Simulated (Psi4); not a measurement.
**ZnH2S (SMILES [SH][ZnH]) at B3LYP/def2-SVPD**

What is the energy change on altering one bond length of ZnH2S at B3LYP/def2-SVPD? Input form: a QCSchema input.

The calculation is run with Psi4 1.11.

2 further runs of the same task are left out: 1 that didn't finish, 1 set aside as unsound or not needed.

## (1) The system as given

ZnH2S: 4 atoms, total charge 0, spin state singlet. As SMILES, `[SH][ZnH]`. The coordinates come from a PBE0-D4/def2-TZVP relaxation.

Bond lengths: S1–Zn2 2.172 Å, S1–H3 1.345 Å, Zn2–H4 1.532 Å. Angles: S1–Zn2–H4 179.1°, Zn2–S1–H3 92.7°.

## (2) Energy and forces at B3LYP/def2-SVPD

Contents of h2szn.json:

```json
{
  "schema_name": "qcschema_input",
  "schema_version": 1,
  "molecule": {
    "schema_name": "qcschema_molecule",
    "schema_version": 2,
    "symbols": ["S", "Zn", "H", "H"],
    "geometry": [-0.14909939, -2.77562973, 0.5837364, -0.64364072, 1.06504964, -0.77856716, 1.92581989, -2.16335847, 1.91769407, -1.02801101, 3.75998807, -1.76122475],
    "molecular_charge": 0,
    "molecular_multiplicity": 1,
    "fix_symmetry": "c1",
    "fix_com": true,
    "fix_orientation": true
  },
  "driver": "gradient",
  "model": {
    "method": "b3lyp",
    "basis": "def2-SVPD"
  },
  "keywords": {
    "puream": true,
    "e_convergence": 1e-09,
    "d_convergence": 1e-08,
    "scf_type": "pk",
    "dft_radial_points": 99,
    "dft_spherical_points": 590,
    "scf_properties": ["MAYER_INDICES", "QUADRUPOLE", "WIBERG_LOWDIN_INDICES"]
  }
}
```

Command:

```bash
psi4 --qcschema h2szn.json -n 1 --memory 1600MB
```

stdout:

```text
[...]
  Running in c1 symmetry.
[...]
  Nuclear repulsion =  142.095423634156958
[...]
  Multiplicity = 1
[...]
  Nalpha       = 24
  Nbeta        = 24
[...]
    Number of basis functions: 77
[...]
   @RKS iter   1: -2176.46323237511751   -1.14602e+00   3.03490e-02 DIIS/ADIIS
[...]
   @RKS iter  13: -2178.50701888789263   -4.54747e-13   9.68924e-10 DIIS
[...]
    Orbital Energies [Eh]
    ---------------------
    Doubly Occupied:
       1A   -347.317683     2A    -88.841114     3A    -42.276965
       4A    -37.270185     5A    -37.269628     6A    -37.268859
       7A     -7.934034     8A     -5.902278     9A     -5.899031
      10A     -5.894994    11A     -4.861821    12A     -3.254704
      13A     -3.253119    14A     -3.252501    15A     -0.717124
      16A     -0.540659    17A     -0.531039    18A     -0.529262
      19A     -0.528826    20A     -0.528805    21A     -0.400867
      22A     -0.352279    23A     -0.298924    24A     -0.260956
[...]
  @RKS Final Energy: -2178.50701888789263
   => Energetics <=
    Nuclear Repulsion Energy =            142.0954236341569583
    One-Electron Energy =               -3315.4191866454821138
    Two-Electron Energy =                1073.3633923325712658
    DFT Exchange-Correlation Energy =     -78.5466482091384535
    Empirical Dispersion Energy =           0.0000000000000000
    VV10 Nonlocal Energy =                  0.0000000000000000
    Total Energy =                      -2178.5070188878921726
[...]
 Multipole Moments:
 ------------------------------------------------------------------------------------
     Multipole            Electronic (a.u.)      Nuclear  (a.u.)        Total (a.u.)
 ------------------------------------------------------------------------------------
 L = 1.  Multiply by 2.5417464519 to convert [e a0] to [Debye]
 Dipole X            :         20.9453549          -20.7970030            0.1483519
 Dipole Y            :         11.3175851          -10.8619569            0.4556282
 Dipole Z            :         13.8482082          -13.8607631           -0.0125549
 Magnitude           :                                                    0.4793360
 L = 2.  Multiply by 1.3450342976 to convert [e a0^2] to [Debye ang]
 Quadrupole XX       :        -37.8950494           17.5494802          -20.3455692
 Quadrupole XY       :         22.1694003          -21.9753122            0.1940880
[...]
  -Total Gradient:
     Atom            X                  Y                   Z
    ------   -----------------  -----------------  -----------------
       1        0.003429350801     0.008858516487     0.000149853239
       2        0.001339516258    -0.008405240249     0.003164884242
       3       -0.004725925219    -0.000876083273    -0.003174078549
       4       -0.000043600141     0.000422288037    -0.000140997080
[...]
```

The result, in JSON:

```text
{
 "driver": "gradient",
 "model": {
  "method": "b3lyp",
  "basis": "def2-SVPD"
 },
 "success": true,
 "return_result": [0.0034293508005154294, 0.008858516487164125, 0.00014985323906520354, 0.0013395162581245688, -0.008405240248625951, 0.0031648842422473014, -0.004725925219236954, -0.0008760832734388338, -0.003174078549203485, -4.360014104005244e-05, 0.0004222880372264093, -0.00014099708047243115],
 "properties": {
  "calcinfo_nbasis": 77,
  "calcinfo_nmo": 77,
  "calcinfo_nalpha": 24,
  "calcinfo_nbeta": 24,
  "calcinfo_natom": 4,
  "nuclear_repulsion_energy": 142.09542363415696,
  "return_energy": -2178.5070188878926,
  "return_gradient": [0.0034293508005154294, 0.008858516487164125, 0.00014985323906520354, 0.0013395162581245688, -0.008405240248625951, 0.0031648842422473014, -0.004725925219236954, -0.0008760832734388338, -0.003174078549203485, -4.360014104005244e-05, 0.0004222880372264093, -0.00014099708047243115],
  "scf_one_electron_energy": -3315.419186645482,
  "scf_two_electron_energy": 1073.3633923325713,
  "scf_xc_energy": -78.54664820913845,
  "scf_dipole_moment": [0.14835189697157958, 0.4556282304145043, -0.012554922275199942],
  "scf_total_energy": -2178.5070188878926,
  "scf_total_gradient": [0.0034293508005154294, 0.008858516487164125, 0.00014985323906520354, 0.0013395162581245688, -0.008405240248625951, 0.0031648842422473014, -0.004725925219236954, -0.0008760832734388338, -0.003174078549203485, -4.360014104005244e-05, 0.0004222880372264093, -0.00014099708047243115],
  "scf_iterations": 13
 }
}
```

It took 16 s on 1 thread of Intel Xeon Platinum 8259CL at 2.50GHz (Skylake/Cascade Lake), shared host; peak memory 0.69 GiB.

## (3) The distorted shape at the same level

Contents of job.json:

```json
{
  "schema_name": "qcschema_input",
  "schema_version": 1,
  "molecule": {
    "schema_name": "qcschema_molecule",
    "schema_version": 2,
    "symbols": ["S", "Zn", "H", "H"],
    "geometry": [-1.80903482, -3.26544674, -0.48342974, -2.30357615, 0.57523263, -1.8457333, 1.92581989, -2.16335847, 1.91769407, -2.68794644, 3.27017106, -2.82839089],
    "molecular_charge": 0,
    "molecular_multiplicity": 1,
    "fix_symmetry": "c1",
    "fix_com": true,
    "fix_orientation": true
  },
  "driver": "gradient",
  "model": {
    "method": "b3lyp",
    "basis": "def2-SVPD"
  },
  "keywords": {
    "puream": true,
    "e_convergence": 1e-09,
    "d_convergence": 1e-08,
    "scf_type": "pk",
    "dft_radial_points": 99,
    "dft_spherical_points": 590
  }
}
```

Command:

```bash
psi4 --qcschema job.json -n 1 --memory 1600MB
```

stdout:

```text
[...]
  Running in c1 symmetry.
[...]
  Nuclear repulsion =  137.966005012452086
[...]
  Multiplicity = 1
[...]
  Nalpha       = 24
  Nbeta        = 24
[...]
    Number of basis functions: 77
[...]
   @RKS iter   1: -2176.06396322195951   -1.00257e+00   3.09021e-02 ADIIS/DIIS
[...]
   @RKS iter  13: -2178.38160277866291   -2.18279e-11   8.92815e-09 DIIS
[...]
    Orbital Energies [Eh]
    ---------------------
    Doubly Occupied:
       1A   -347.319381     2A    -88.872493     3A    -42.278613
       4A    -37.271856     5A    -37.271180     6A    -37.270606
       7A     -7.960700     8A     -5.932131     9A     -5.924584
      10A     -5.920298    11A     -4.863325    12A     -3.256057
      13A     -3.254515    14A     -3.254233    15A     -0.685899
      16A     -0.537310    17A     -0.531979    18A     -0.530888
      19A     -0.529989    20A     -0.529978    21A     -0.356331
      22A     -0.315801    23A     -0.301649    24A     -0.264310
[...]
  @RKS Final Energy: -2178.38160277866291
   => Energetics <=
    Nuclear Repulsion Energy =            137.9660050124520865
    One-Electron Energy =               -3306.8989550390383556
    Two-Electron Energy =                1068.9706089592471017
    DFT Exchange-Correlation Energy =     -78.4192617113234007
    Empirical Dispersion Energy =           0.0000000000000000
    VV10 Nonlocal Energy =                  0.0000000000000000
    Total Energy =                      -2178.3816027786629093
[...]
 Multipole Moments:
 ------------------------------------------------------------------------------------
     Multipole            Electronic (a.u.)      Nuclear  (a.u.)        Total (a.u.)
 ------------------------------------------------------------------------------------
 L = 1.  Multiply by 2.5417464519 to convert [e a0] to [Debye]
 Dipole X            :         98.8700910          -98.8139682            0.0561229
 Dipole Y            :         34.3066671          -33.8833563            0.4233107
 Dipole Z            :         63.9470598          -64.0175717           -0.0705119
 Magnitude           :                                                    0.4327975
[...]
  -Total Gradient:
     Atom            X                  Y                   Z
    ------   -----------------  -----------------  -----------------
       1       -0.042842569496    -0.002267634681    -0.030260423432
       2       -0.001856145718    -0.009195739450     0.001070471102
       3        0.044447333920     0.010626538620     0.029227101784
       4        0.000252114057     0.000835805594    -0.000036351950
[...]
```

The result, in JSON:

```text
{
 "driver": "gradient",
 "model": {
  "method": "b3lyp",
  "basis": "def2-SVPD"
 },
 "success": true,
 "return_result": [-0.04284256949577944, -0.0022676346808276904, -0.030260423432443007, -0.00185614571803243, -0.009195739449903172, 0.0010704711018965068, 0.0444473339195908, 0.010626538620280325, 0.02922710178424958, 0.0002521140565692158, 0.0008358055942542519, -3.635194971948058e-05],
 "properties": {
  "calcinfo_nbasis": 77,
  "calcinfo_nmo": 77,
  "calcinfo_nalpha": 24,
  "calcinfo_nbeta": 24,
  "calcinfo_natom": 4,
  "nuclear_repulsion_energy": 137.9660050124521,
  "return_energy": -2178.381602778663,
  "return_gradient": [-0.04284256949577944, -0.0022676346808276904, -0.030260423432443007, -0.00185614571803243, -0.009195739449903172, 0.0010704711018965068, 0.0444473339195908, 0.010626538620280325, 0.02922710178424958, 0.0002521140565692158, 0.0008358055942542519, -3.635194971948058e-05],
  "scf_one_electron_energy": -3306.8989550390384,
  "scf_two_electron_energy": 1068.970608959247,
  "scf_xc_energy": -78.4192617113234,
  "scf_dipole_moment": [0.05612286129655786, 0.4233107278428889, -0.07051186662379649],
  "scf_total_energy": -2178.381602778663,
  "scf_total_gradient": [-0.04284256949577944, -0.0022676346808276904, -0.030260423432443007, -0.00185614571803243, -0.009195739449903172, 0.0010704711018965068, 0.0444473339195908, 0.010626538620280325, 0.02922710178424958, 0.0002521140565692158, 0.0008358055942542519, -3.635194971948058e-05],
  "scf_iterations": 13
 }
}
```

Wall time 16 s (1 thread of Intel Xeon Platinum 8259CL at 2.50GHz (Skylake/Cascade Lake), shared host); peak memory 0.68 GiB.

## (4) Results

At B3LYP/def2-SVPD:

| quantity | value |
| --- | --- |
| first shape: total energy | -2178.50702 Eh |
| first shape: dipole moment | 1.22 D |
| first shape: HOMO energy | -7.10 eV |
| first shape: LUMO energy | -1.06 eV |
| first shape: HOMO–LUMO gap | 6.04 eV |
| first shape: largest force on an atom | 0.489 eV/Å |
| distorted shape: total energy | -2178.38160 Eh |
| distorted shape: dipole moment | 1.10 D |
| distorted shape: HOMO energy | -7.19 eV |
| distorted shape: LUMO energy | -4.64 eV |
| distorted shape: HOMO–LUMO gap | 2.56 eV |
| distorted shape: largest force on an atom | 2.789 eV/Å |
| energy change with the S1–H3 bond stretched from 1.345 to 2.421 Å | 3.413 eV |

What this shows: One bond (distorted shape) is far stretched, which a spin-restricted single reference describes badly; a broken-symmetry solution may lie lower. With the S1–H3 bond stretched from 1.345 to 2.421 Å the energy rises by 3.41 eV (79 kcal/mol). The first shape isn't relaxed at this level, so the change isn't measured from a minimum. A restricted reference can't describe the breaking bond well at this length. The largest force (first shape) is 0.49 eV/Å: the shape isn't a stationary point for this species at this level.
